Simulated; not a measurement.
# GeH₄O₂, SMILES [OH][GeH2][OH]: an active-space calculation

Program: the DFT code, driven from Python.

Notebook, run cell by cell (the value of a cell's last expression is shown):

```python
import dft as az
from ase import Atoms

atoms = Atoms(["O", "Ge", "O", "H", "H", "H", "H"], positions=[
    (-1.2401, -0.7177, -0.4982),
    (0.0439, 0.2674, 0.214),
    (1.4156, -0.8027, 0.4893),
    (-1.9407, -0.0021, -0.6456),
    (0.4623, 1.4025, -0.7695),
    (-0.4212, 0.8953, 1.5596),
    (1.7414, -1.1108, -0.3953),
])
mol = az.Crystal.molecule_from_ase(atoms)
```

```python
calculation = mol.calculation()
calculation = calculation.basis(gaussian="def2-SVP")
calculation = calculation.correlation(active_electrons=4, active_orbitals=4)
for method in ["sc_nevpt2"]:
    report = (calculation if method is None else calculation.correlation(method)).run(threads=1, backend="cpu").report
    space = report["configurations"]
    state = space["states"][0]
    print(method or "casscf", f"total {report['free_energy_ev'] / 27.211386246:.6f} Ha, active-space state {state['energy']['hartree']:.6f} Ha, mean field {report['reference_energy_ev'] / 27.211386246:.6f} Ha")
    print("  determinants", state["n_determinants"], " natural occupations", [round(n, 3) for n in space["natural_occupations"]])
print("effectively unpaired electrons, sum of min(n, 2 - n):", round(sum(min(n, 2 - n) for n in space["natural_occupations"]), 3))
```

    sc_nevpt2 total -2227.668732 Ha, active-space state -2227.115796 Ha, mean field -2227.061755 Ha
      determinants 36  natural occupations [1.977, 1.973, 0.027, 0.023]
    effectively unpaired electrons, sum of min(n, 2 - n): 0.099

Total energies depend on the basis set; only differences at equal settings carry meaning. The geometry is a force-field or estimated start, not a minimum of this method, and the basis set is short of its limit. The active space starts as a window about the frontier orbitals and is then optimised, not chosen by chemistry. It ran for 8.8 s on 1 thread of Arm Neoverse V1, with other jobs on the host, peak memory 0.23 GiB.
